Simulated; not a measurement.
**TeAs2: what a guessed cell relaxes into**

The task: take a trial cell of TeAs2 to zero force and stress.

Method: DFT PBE, scalar-relativistic, plane waves, PAW.

## (1) The starting structure

Symmetry: P-6m2, No. 187, hexagonal system. Conventional cell: a = 3.773 Å, b = 3.773 Å, c = 7.721 Å, α = 90.00°, β = 90.00°, γ = 120.00°. Te (site symmetry -6m2) is surrounded by 6 As at 3.14 Å. As (site symmetry 3m) has 3 Te at 3.14 Å and 1 As at 3.19 Å as nearest neighbours.

Structure file:

```
Te As
1.0
     3.77281    0.00000    0.00000
    -1.88641    3.26735    0.00000
     0.00000    0.00000    7.72140
Te As
1 2
Direct
  0.66667 0.33333 0.00000
  0.00000 0.00000 0.70637
  0.00000 0.00000 0.29363
```

Recipe of the guess: random cell by space group and Wyckoff sites (P-6m2, No. 187). Its size is a rough estimate.

## (2) The guess as it stands, on a coarse mesh

File input.yaml:

```yaml
crystal:
  lattice:
    - [3.77281429, 0.0, 0.0]
    - [-1.88640714, 3.26735302, 0.0]
    - [0.0, 0.0, 7.72140022]
  atoms:
    - { symbol: Te, position: [0.66666667, 0.33333333, 0.0] }
    - { symbol: As, position: [0.0, 0.0, 0.70636762] }
    - { symbol: As, position: [0.0, 0.0, 0.29363238] }
basis:
  ecutwfc: 420
kpoints:
  mp_grid: { grid: [6, 6, 2] }
hamiltonian:
  xc: pbe
scf:
  occupations: { method: gaussian, width: 0.1 }
  lower_state_search: "off"
output:
  forces: true
  stress: true
  eigenvalues: true
```

Launch:

```
dft run input.yaml --threads 1 --pin off --max-ram 2560MiB --backend cpu --events-out ev --progress --plain --runs-dir out
```

Log, cut to the lines that bear on the results:

```text
Warning: RAYON_NUM_THREADS=1 ignored (pool sized by the plan → 1); use --threads N
[...]
Pseudopotentials: kind: paw
Pseudopotential: Te, paw, valence charge 16, recommended cutoff 420 eV (normal), Te.paw
Pseudopotential: As, paw, valence charge 15, recommended cutoff 420 eV (normal), As.paw
Functional definition: PBE
[...]
Crystal: 3 atoms, lattice volume = 95.183 Å³
Basis set: ecut = 420 eV, 1873 PW (Γ), exchange–correlation on 54×54×108 points (8 copies of the dense FFT grid, shifted against one another)
Bands: 28, of which v1, the nominal top of the filled ones, is band 23 counted from 1 (22 counted from 0)
Symmetry: 12 space group operations
Space group: P-6m2 (ITA 187), of the structure as read, at distance tolerance 4.6e-5 Å
k-points: 14 of 72 (time reversal used)
[...]
SCF iter   1: F=—  HF=-16689.890286 eV  |F-HF|=—  |Δ(HF+E_count)|=         —  Δρ=3.55e-3  dr2=3.12e-2  ethr=1.77e-3  ⟨swp⟩=6.5  Hψ=1676  notcnv=0
[...]
SCF iter   6: F=-16689.884540 eV  HF=-16689.884540 eV  |F-HF|=3.19e-8  |Δ(HF+E_count)|=   7.65e-7  Δρ=9.23e-6  dr2=9.36e-8  ethr=2.17e-10  ⟨swp⟩=7.7  Hψ=1919  notcnv=0
[...]
SCF converged after 6 iterations
Free energy (F): -16689.884540 eV
[...]
E sigma→0 (E₀):  -16689.879886 eV
Entropy (-TS):   -0.009307 eV (-3.102 meV/atom)
Fermi energy:    6.895289 eV
[...]
--- Forces (eV/Å), atoms counted from 1 ---
  atom   1  Te     0.00000000    -0.00000000     0.00000000
  atom   2  As    -0.00000000     0.00000000     0.79305611
  atom   3  As    -0.00000000     0.00000000    -0.79305611
[...]
--- Stress (GPa, compression-positive) ---
       -5.401578       0.000000       0.000000
        0.000000      -5.401578       0.000000
        0.000000       0.000000     -13.720119
  P = ⅓ Tr σ = -8.1744 GPa (-81.744 kbar)
--- Band table (eV; the first three rows and the last of 14) ---
[...]
```

Run time: 2.3 s. Hardware: 1 thread of AMD EPYC 7R43 (Zen 3), shared host; peak memory 0.37 GiB.

The probe gives pressure -8.2 GPa, largest force 0.79 eV/Å, gap on this mesh none (metal). A cheap, loose relaxation comes first.

## (3) A loose first relaxation

input.yaml: that of step 2 with these lines changed.

```diff
@@ -22 +22,6 @@
   eigenvalues: true
+relax:
+  adjacent_minimum: "off"
+  f_tol: 0.04
+  max_steps: 70
+  cell: { stress_tol: 0.4 }
```

Launch:

```
dft run input.yaml --threads 1 --pin off --max-ram 2560MiB --backend cpu --events-out ev --progress --plain --runs-dir out
```

Log:

```text
Warning: RAYON_NUM_THREADS=1 ignored (pool sized by the plan → 1); use --threads N
Engine: dft, x86_64-unknown-linux-gnu
Pseudopotentials: kind: paw
Pseudopotential: Te, paw, valence charge 16, recommended cutoff 420 eV (normal), Te.paw
Pseudopotential: As, paw, valence charge 15, recommended cutoff 420 eV (normal), As.paw
Functional definition: PBE
  parameter kappa = 0.804
  parameter beta = 0.06672455060314922
  exchange = pbe_x(kappa = kappa, mu = beta*pi^2/3)
  correlation = pbe_c(beta = beta)
Crystal: 3 atoms, lattice volume = 95.183 Å³
Basis set: ecut = 420 eV, 1873 PW (Γ), exchange–correlation on 54×54×108 points (8 copies of the dense FFT grid, shifted against one another)
Bands: 28, of which v1, the nominal top of the filled ones, is band 23 counted from 1 (22 counted from 0)
Symmetry: 12 space group operations
Space group: P-6m2 (ITA 187), of the structure as read, at distance tolerance 4.6e-5 Å
k-points: 14 of 72 (time reversal used)
Non-local potential: Te, projectors of the file, l = 0: 2, l = 1: 2, l = 2: 2, l = 3: 2
Non-local potential: As, projectors of the file, l = 0: 2, l = 1: 2, l = 2: 3, l = 3: 1
PAW form: soft (Blöchl's): semilocal exchange-correlation on the pseudo side does not see the compensation charge
PAW one-centre angular grid: Te, 590 points (default); XC on 64 Gauss nodes
PAW one-centre angular grid: As, 590 points (default); XC on 64 Gauss nodes
Initial density: superposition of atomic densities (neutral atoms: chi_scale 0, normalization atom), corrected by the library's trained network
Initial wavefunctions: pseudopotential atomic-orbital guess
Functional: x = pbe(κ = 0.804, μ = 0.2195149727645171), c = pbe(β = 0.06672455060314922)
SCF iter   1: F=—  HF=-16689.890286 eV  |F-HF|=—  |Δ(HF+E_count)|=         —  Δρ=3.55e-3  dr2=3.12e-2  ethr=1.77e-3  ⟨swp⟩=6.5  Hψ=1676  notcnv=0
preconditioner: auto → LDOS  [metal: Δε(μ)=0.078 eV  Ē_g=7.672 eV  σ=0.100 eV  W_gap=0.37  n_scr=22 (ndim 8)  ℏωp=15.2 eV  f_vac=0.045  D(μ)=1.51/eV (n_scr^D=4)  β→1.0]
SCF iter   2: F=—  HF=-16689.885190 eV  |F-HF|=—  |Δ(HF+E_count)|=   5.10e-3  Δρ=1.57e-3  dr2=6.55e-3  ethr=6.79e-5  ⟨swp⟩=2.0  Hψ=628  notcnv=0  defer=4
SCF iter   3: F=—  HF=-16689.884618 eV  |F-HF|=—  |Δ(HF+E_count)|=   5.72e-4  Δρ=4.31e-4  dr2=1.02e-3  ethr=1.42e-5  ⟨swp⟩=2.6  Hψ=637  notcnv=0  defer=4
SCF iter   4: F=—  HF=-16689.884529 eV  |F-HF|=—  |Δ(HF+E_count)|=   8.94e-5  Δρ=1.15e-4  dr2=2.87e-5  ethr=2.22e-6  ⟨swp⟩=1.9  Hψ=416  notcnv=0  defer=4
SCF iter   5: F=—  HF=-16689.884539 eV  |F-HF|=—  |Δ(HF+E_count)|=   1.04e-5  Δρ=2.98e-5  dr2=1.10e-6  ethr=6.24e-8  ⟨swp⟩=2.2  Hψ=554  notcnv=0  defer=4
SCF iter   6: F=-16689.884540 eV  HF=-16689.884540 eV  |F-HF|=3.20e-8  |Δ(HF+E_count)|=   7.65e-7  Δρ=9.23e-6  dr2=9.36e-8  ethr=2.17e-10  ⟨swp⟩=7.7  Hψ=1919  notcnv=0
SCF 1 converged in 6 iterations: F = -16689.884540 eV  dr2 = 9.36e-8
relax step   1: F+E_penalty+E_count = -16689.88453972 eV  Δ(F+E_penalty+E_count) = +0.000e0 eV  max|allowed force component| = 7.931e-1 eV/Å  Δτ_max = 0.0000 Å  P = -8.174 GPa  Ω = 95.183 Å³  (6 SCF iters, dr2 threshold 1.00e-7 eV, accepted)
Crystal: 3 atoms, lattice volume = 87.631 Å³
Basis set: ecut = 420 eV, 1765 PW (Γ), exchange–correlation on 54×54×108 points (8 copies of the dense FFT grid, shifted against one another)
Initial density: handed on by an earlier stage of this run
Initial wavefunctions: those handed on with the density
iter 1 solved again at ethr=1.11e-4 eV; its pass at ethr=3.10e-3 eV (dr2=5.09e-2 eV) is discarded
SCF iter   1: F=—  HF=-16690.377026 eV  |F-HF|=—  |Δ(HF+E_count)|=         —  Δρ=3.90e-3  dr2=5.08e-2  ethr=1.11e-4  ⟨swp⟩=1.1  Hψ=2054  notcnv=0
preconditioner: auto → LDOS  [insulator: Δε(μ)=0.239 eV  Ē_g=8.130 eV  σ=0.100 eV  W_gap=0.82  n_scr=22 (ndim 8)  ℏωp=15.9 eV  f_vac=0.050  D(μ)=0.74/eV (n_scr^D=2)  ε∞_Penn≈4.8  β→1.0]
SCF iter   2: F=—  HF=-16690.407358 eV  |F-HF|=—  |Δ(HF+E_count)|=   3.03e-2  Δρ=6.35e-3  dr2=2.30e-1  ethr=1.11e-4  ⟨swp⟩=3.2  Hψ=669  notcnv=0  recentre
SCF iter   3: F=—  HF=-16690.369906 eV  |F-HF|=—  |Δ(HF+E_count)|=   3.75e-2  Δρ=1.37e-3  dr2=5.25e-3  ethr=1.11e-4  ⟨swp⟩=2.9  Hψ=624  notcnv=0  defer=6
SCF iter   4: F=—  HF=-16690.369258 eV  |F-HF|=—  |Δ(HF+E_count)|=   6.48e-4  Δρ=1.38e-4  dr2=1.04e-5  ethr=1.14e-5  ⟨swp⟩=1.9  Hψ=436  notcnv=0  defer=6
SCF iter   5: F=—  HF=-16690.369241 eV  |F-HF|=—  |Δ(HF+E_count)|=   1.65e-5  Δρ=4.83e-5  dr2=1.65e-6  ethr=2.26e-8  ⟨swp⟩=2.6  Hψ=646  notcnv=0  defer=6
SCF iter   6: F=-16690.369241 eV  HF=-16690.369241 eV  |F-HF|=1.90e-8  |Δ(HF+E_count)|=   2.53e-8  Δρ=1.60e-5  dr2=1.24e-7  ethr=6.52e-10  ⟨swp⟩=8.4  Hψ=1891  notcnv=0
SCF 2 converged in 6 iterations: F = -16690.369241 eV  dr2 = 1.24e-7
relax step   2: F+E_penalty+E_count = -16690.36924102 eV  Δ(F+E_penalty+E_count) = -4.847e-1 eV  max|allowed force component| = 1.593e-1 eV/Å  Δτ_max = 0.0702 Å  P = -4.773 GPa  Ω = 87.631 Å³  energy of the carried Pulay correction = +9.061e-4 eV  (6 SCF iters, dr2 threshold 3.00e-7 eV, accepted)
Crystal: 3 atoms, lattice volume = 80.696 Å³
Basis set: ecut = 420 eV, 1559 PW (Γ), exchange–correlation on 54×54×108 points (8 copies of the dense FFT grid, shifted against one another)
iter 1 solved again at ethr=9.40e-5 eV; its pass at ethr=3.10e-3 eV (dr2=4.33e-2 eV) is discarded
SCF iter   1: F=—  HF=-16690.603547 eV  |F-HF|=—  |Δ(HF+E_count)|=         —  Δρ=4.50e-3  dr2=4.32e-2  ethr=9.40e-5  ⟨swp⟩=1.5  Hψ=2034  notcnv=0
preconditioner: auto → LDOS  [insulator: Δε(μ)=0.247 eV  Ē_g=8.531 eV  σ=0.100 eV  W_gap=0.83  n_scr=22 (ndim 8)  ℏωp=16.5 eV  f_vac=0.033  D(μ)=0.66/eV (n_scr^D=2)  ε∞_Penn≈4.8  β→1.0]
SCF iter   2: F=—  HF=-16690.636370 eV  |F-HF|=—  |Δ(HF+E_count)|=   3.28e-2  Δρ=6.82e-3  dr2=2.24e-1  ethr=9.40e-5  ⟨swp⟩=3.1  Hψ=629  notcnv=0  recentre
SCF iter   3: F=—  HF=-16690.596535 eV  |F-HF|=—  |Δ(HF+E_count)|=   3.98e-2  Δρ=1.70e-3  dr2=6.32e-3  ethr=9.40e-5  ⟨swp⟩=2.9  Hψ=660  notcnv=0  defer=6
SCF iter   4: F=—  HF=-16690.595642 eV  |F-HF|=—  |Δ(HF+E_count)|=   8.93e-4  Δρ=2.27e-4  dr2=3.50e-5  ethr=1.37e-5  ⟨swp⟩=1.9  Hψ=437  notcnv=0  defer=6
SCF iter   5: F=—  HF=-16690.595632 eV  |F-HF|=—  |Δ(HF+E_count)|=   1.09e-5  Δρ=6.68e-5  dr2=4.98e-6  ethr=7.61e-8  ⟨swp⟩=2.1  Hψ=636  notcnv=0  defer=6
SCF iter   6: F=—  HF=-16690.595630 eV  |F-HF|=—  |Δ(HF+E_count)|=   1.07e-6  Δρ=2.34e-5  dr2=3.30e-7  ethr=1.08e-8  ⟨swp⟩=2.0  Hψ=635  notcnv=0  defer=6
SCF iter   7: F=-16690.595631 eV  HF=-16690.595631 eV  |F-HF|=3.37e-8  |Δ(HF+E_count)|=   2.71e-7  Δρ=6.86e-6  dr2=1.97e-8  ethr=6.52e-10  ⟨swp⟩=7.4  Hψ=1684  notcnv=0
SCF 3 converged in 7 iterations: F = -16690.595631 eV  dr2 = 1.97e-8
relax step   3: F+E_penalty+E_count = -16690.59563076 eV  Δ(F+E_penalty+E_count) = -2.264e-1 eV  max|allowed force component| = 4.908e-1 eV/Å  Δτ_max = 0.0193 Å  P = -1.128 GPa  Ω = 80.696 Å³  energy of the carried Pulay correction = +1.807e-3 eV  (7 SCF iters, dr2 threshold 3.00e-7 eV, accepted)
[... 11 lines left out ...]
relax step   4: F+E_penalty+E_count = -16690.80051670 eV  Δ(F+E_penalty+E_count) = -2.049e-1 eV  max|allowed force component| = 2.146e-1 eV/Å  Δτ_max = 0.0865 Å  P = +1.227 GPa  Ω = 76.890 Å³  energy of the carried Pulay correction = +2.333e-3 eV  (6 SCF iters, dr2 threshold 3.00e-7 eV, accepted)
[... 12 lines left out ...]
relax step   5: F+E_penalty+E_count = -16691.05636308 eV  Δ(F+E_penalty+E_count) = -2.558e-1 eV  max|allowed force component| = 3.661e-1 eV/Å  Δτ_max = 0.0628 Å  P = +0.596 GPa  Ω = 78.449 Å³  energy of the carried Pulay correction = +2.115e-3 eV  (7 SCF iters, dr2 threshold 3.00e-7 eV, accepted)
[... 11 lines left out ...]
relax step   6: F+E_penalty+E_count = -16690.80437983 eV  Δ(F+E_penalty+E_count) = +2.520e-1 eV  max|allowed force component| = 3.090e0 eV/Å  Δτ_max = 0.1008 Å  P = +6.278 GPa  Ω = 78.964 Å³  energy of the carried Pulay correction = +2.043e-3 eV  (6 SCF iters, dr2 threshold 3.00e-7 eV, rejected (line search))
[... 14 lines left out ...]
relax step   7: F+E_penalty+E_count = -16691.11251832 eV  Δ(F+E_penalty+E_count) = -5.616e-2 eV  max|allowed force component| = 2.259e-1 eV/Å  Δτ_max = 0.0099 Å  P = +0.298 GPa  Ω = 80.578 Å³  energy of the carried Pulay correction = +1.823e-3 eV  (9 SCF iters, accepted)
[... 11 lines left out ...]
relax step   8: F+E_penalty+E_count = -16691.12297261 eV  Δ(F+E_penalty+E_count) = -1.045e-2 eV  max|allowed force component| = 1.837e-2 eV/Å  Δτ_max = 0.0150 Å  P = -0.282 GPa  Ω = 82.304 Å³  energy of the carried Pulay correction = +1.592e-3 eV  (6 SCF iters, dr2 threshold 3.00e-7 eV, accepted)
[... 9 lines left out ...]
relax step   9: F+E_penalty+E_count = -16691.12404925 eV  Δ(F+E_penalty+E_count) = -1.077e-3 eV  max|allowed force component| = 2.606e-2 eV/Å  Δτ_max = 0.0006 Å  P = -0.000 GPa  Ω = 82.231 Å³  energy of the carried Pulay correction = +1.602e-3 eV  (5 SCF iters, dr2 threshold 3.00e-7 eV, accepted)
Basis set: ecut = 420 eV, 1641 PW (Γ), exchange–correlation on 54×54×90 points (8 copies of the dense FFT grid, shifted against one another)
Initial wavefunctions: pseudopotential atomic-orbital guess (no wavefunctions were taken with the density)
iter 1 solved again at ethr=7.82e-8 eV; its pass at ethr=3.10e-3 eV (dr2=3.60e-5 eV) is discarded
SCF iter   1: F=—  HF=-16691.123283 eV  |F-HF|=—  |Δ(HF+E_count)|=         —  Δρ=1.89e-4  dr2=1.22e-6  ethr=7.82e-8  ⟨swp⟩=3.3  Hψ=2664  notcnv=0
preconditioner: auto → LDOS  [metal: Δε(μ)=0.090 eV  Ē_g=8.845 eV  σ=0.100 eV  W_gap=0.45  n_scr=22 (ndim 8)  ℏωp=16.4 eV  f_vac=0.024  D(μ)=2.31/eV (n_scr^D=22)  β→1.0]
SCF iter   2: F=—  HF=-16691.123573 eV  |F-HF|=—  |Δ(HF+E_count)|=   2.90e-4  Δρ=1.22e-5  dr2=1.20e-7  ethr=2.65e-9  ⟨swp⟩=2.0  Hψ=715  notcnv=0
SCF iter   3: F=—  HF=-16691.123572 eV  |F-HF|=—  |Δ(HF+E_count)|=   7.99e-7  Δρ=8.36e-6  dr2=1.83e-8  ethr=2.61e-10  ⟨swp⟩=2.1  Hψ=722  notcnv=0
SCF iter   4: F=—  HF=-16691.123572 eV  |F-HF|=—  |Δ(HF+E_count)|=   4.37e-7  Δρ=1.71e-6  dr2=6.33e-10  ethr=4.17e-12  ⟨swp⟩=4.4  Hψ=1774  notcnv=0
SCF iter   5: F=-16691.123572 eV  HF=-16691.123572 eV  |F-HF|=9.46e-11  |Δ(HF+E_count)|=   1.75e-8  Δρ=2.88e-7  dr2=9.71e-11  ethr=1.38e-12  ⟨swp⟩=4.0  Hψ=1337  notcnv=0
SCF 10 converged in 5 iterations: F = -16691.123572 eV  dr2 = 9.71e-11
relax step  10: F+E_penalty+E_count = -16691.12357230 eV  Δ(F+E_penalty+E_count) = +4.769e-4 eV  max|allowed force component| = 2.580e-2 eV/Å  Δτ_max = 0.0000 Å  P = -0.001 GPa  Ω = 82.231 Å³  stress off target by 2.11e-2 GPa  SCF on the basis re-selected at this cell (its energy is not comparable with the rows above)  (5 SCF iters)
basis re-selected at this cell: Δ(F+E_penalty+E_count) = +4.769e-4 eV, ΔP = -0.000 GPa vs the last step (what re-selecting the basis moved, of the pressure what is left beyond the Pulay correction that the steps carried, after the strain that the cell walked since its last selection, with what the two solves' SCF thresholds leave and, on support functions, any second-order correction that the steps lacked; it is no measure of the basis error at this ecutwfc). The dense FFT grid was sized anew with the basis: this SCF ran on 27×27×45 points, the steps before it on 27×27×54, so part of this shift can come from that change (see relax.cell in the input reference). This SCF's stress stands 2.11e-2 GPa from its target on what of the cell is left free (relax.cell.stress_tol is 4.00e-1 GPa) and its largest allowed force component is 2.58e-2 eV/Å (relax.f_tol is 4.00e-2 eV/Å): within both
SCF converged after 5 iterations
Free energy (F): -16691.123572 eV
Harris-Foulkes:  -16691.123572 eV  (|F-HF|=9.46e-11)
Internal energy: -16691.112007 eV  (E = F + TS)
E sigma→0 (E₀):  -16691.117790 eV
Entropy (-TS):   -0.011565 eV (-3.855 meV/atom)
Fermi energy:    9.185079 eV
--- Per-component energies (eV) ---
  E_band       = -784.162860
  E_kinetic    = 383.203481
  E_local      = -4962.710031  (includes V_loc(G=0)·N_el)
  E_nonlocal   = -1652.557320
  E_hartree    = 2810.511929
  E_xc         = -281.428698
  E_vxc        = -260.711185  (∫ρ·V_xc dr)
  E_paw        = -8330.542836  (= ΣΔE_a)
  E_vpaw       = 87.588772  (= ΣTr[D̂ρ^β])
  E_aug_tail   = -0.000168  (compensation charges beyond the density's cutoff)
  E_ewald      = -4657.588364
  E_smearing   = -0.011565  (= −TS)
  E_closure    = 0.000000  (closes the sum)
  Σ components = -16691.123572   (vs F -16691.123572, Δ=0.00e0)
--- Forces (eV/Å), atoms counted from 1 ---
  atom   1  Te     0.00000000     0.00000000     0.00000000
  atom   2  As    -0.00000000    -0.00000000     0.02579821
  atom   3  As    -0.00000000    -0.00000000    -0.02579821
  max |Σ_I F_I| component: 1.62e-17 eV/Å
--- Stress (GPa, compression-positive) ---
        0.009577       0.000000       0.000000
        0.000000       0.009577       0.000000
        0.000000       0.000000      -0.021083
  P = ⅓ Tr σ = -0.0006 GPa (-0.006 kbar)
--- Band table (eV; the first three rows and the last of 14) ---
  k-point 0: bands = ["-29.0286", "-29.0051", "-29.0051", "-28.9584", "-28.9584", "-27.1479", "-27.0667", "-27.0667", "-27.0097", "-27.0097", "-27.0087", "-27.0087", "-27.0030", "-27.0030", "-26.9786", "-5.2824", "-1.6560", "-1.2425", "6.9024", "6.9024", "6.9993", "8.4983", "9.4426", "9.4426", "10.2375", "10.2375", "12.7348", "13.6081"]
  k-point 1: bands = ["-29.0286", "-29.0051", "-29.0051", "-28.9584", "-28.9584", "-27.1466", "-27.0663", "-27.0663", "-27.0093", "-27.0093", "-27.0091", "-27.0091", "-27.0033", "-27.0033", "-26.9800", "-4.7682", "-3.7232", "1.7126", "4.2459", "7.3336", "7.3336", "8.3135", "8.3135", "10.3303", "10.8221", "10.8221", "10.8396", "14.7199"]
  k-point 2: bands = ["-29.0280", "-29.0055", "-29.0052", "-28.9583", "-28.9572", "-27.1478", "-27.0669", "-27.0668", "-27.0096", "-27.0093", "-27.0088", "-27.0087", "-27.0030", "-27.0027", "-26.9785", "-5.0186", "-1.6720", "-1.0194", "4.8769", "6.4100", "7.2654", "7.6738", "9.2855", "9.7580", "9.9797", "10.7029", "13.5757", "13.8711"]
  k-point 13: bands = ["-29.0259", "-29.0063", "-29.0061", "-28.9557", "-28.9553", "-27.1459", "-27.0671", "-27.0664", "-27.0099", "-27.0097", "-27.0089", "-27.0087", "-27.0025", "-27.0024", "-26.9792", "-2.8642", "-2.6939", "-1.0278", "3.9495", "3.9848", "5.7596", "6.3166", "6.9186", "9.7046", "10.1854", "11.2729", "14.0385", "15.3896"]
--- Relaxed structure (9 steps of the walk, 8 accepted, 1 SCFs on fresh bases) ---
  F+E_penalty+E_count = -16691.12357230 eV   max|allowed force component| = 2.580e-2 eV/Å   (the final SCF, on the basis selected at the relaxed cell)
  cell:  # Å, volume = 82.2309 Å³
    - [3.9480317436442895, -3.020818283868676e-9, 0.0]
    - [-1.9740158692060397, 3.4190957864537355, 0.0]
    - [0.0, 0.0, 6.091764879046717]
  atoms:
    - { symbol: Te, position: [0.6666666666666665, 0.33333333333333326, 0.0] }
    - { symbol: As, position: [-8.635067971604498e-17, 6.167905696957429e-17, 0.6930201774528779] }
    - { symbol: As, position: [-8.635067971604498e-17, 6.167905696957429e-17, 0.30697982254712225] }
```

Wall time 29 s (1 thread of AMD EPYC 7R43 (Zen 3), shared host); peak memory 0.4 GiB.

Step by step:

```
step  E - E(step 1) (eV/cell)  largest force component (eV/Å)  pressure (GPa)  volume (Å³)
   1                   0.0000                          0.7931           -8.17        95.18
   2                  -0.4847                          0.1593           -4.77        87.63
   3                  -0.7111                          0.4908           -1.13        80.70
   4                  -0.9160                          0.2146            1.23        76.89
   5                  -1.1718                          0.3661            0.60        78.45
   6                  -0.9198                          3.0896            6.28        78.96
   7                  -1.2280                          0.2259            0.30        80.58
   8                  -1.2384                          0.0184           -0.28        82.30
   9                  -1.2395                          0.0261            0.00        82.23
  10                  -1.2390                          0.0258            0.00        82.23
```

Step 1 is the start. Step 10 repeats the geometry before it on a plane-wave basis chosen anew for that cell, so its energy need not be comparable with the rows above. Step 6 was tried and not accepted.

|  | before | after | change |
| --- | --- | --- | --- |
| a (Å) | 3.773 | 3.948 | +4.6 % |
| b (Å) | 3.773 | 3.948 | +4.6 % |
| c (Å) | 7.721 | 6.092 | -21.1 % |
| volume (Å³/atom) | 31.73 | 27.41 | -13.6 % |
| shortest distance (Å) | 3.144 | 2.352 | -25.2 % |
| space group (0.01 Å) | P-6m2 | P-6m2 | same |

The run keeps the 12 symmetry operations of the start, so it could not have lowered the symmetry.

(Continued in part 2 of 2.)
